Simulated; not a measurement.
# CuPd: the cost of one run

Method: DFT PBEsol, scalar-relativistic, plane waves, PAW.

**1. The structure to begin with**

Symmetry: Cmmm, No. 65, orthorhombic system. Conventional cell: a = 3.035 Å, b = 4.394 Å, c = 4.188 Å, α = 90.00°, β = 90.00°, γ = 90.00°. Cu (site symmetry mmm) is surrounded by 4 Pd at 2.59 Å and 4 Cu at 2.67 Å. Pd (site symmetry mmm) is surrounded by 4 Cu at 2.59 Å and 4 Pd at 2.67 Å.

As a file:

```xyz
2
Lattice="1.5173 -2.1970 0.0000 1.5173 2.1970 0.0000 0.0000 0.0000 4.1880" Properties=species:S:1:pos:R:3 pbc="T T T"
Cu    0.0000    0.0000    0.0000
Pd    1.5173    0.0000    2.0940
```

The structure comes from the Materials Project (structure only).

**2. One atom moved**

The change: atom 1 (Cu) moved by 0.04 Å.

Contents of input.yaml:

```yaml
crystal:
  lattice:
    - [1.517327, -2.19697, 0.0]
    - [1.517327, 2.19697, 0.0]
    - [0.0, 0.0, 4.187999]
  atoms:
    - { symbol: Cu, position: [0.0148287086, 0.0148287086, 0.0] }
    - { symbol: Pd, position: [0.5, 0.5, 0.5] }
basis:
  ecutwfc: 420
kpoints:
  mp_grid: { grid: [14, 14, 10] }
hamiltonian:
  xc: pbesol
scf:
  occupations: { method: gaussian, width: 0.1 }
output:
  forces: true
  stress: true
  eigenvalues: true
```

Launch:

```bash
$ dft run input.yaml --threads 1 --pin off --max-ram 1331MiB --backend cpu --events-out ev --progress --plain --runs-dir out
```

What time and memory should one allow on 1 thread of an x86-64 CPU, shared host?

About 38 s, with a peak of 0.51 GiB.
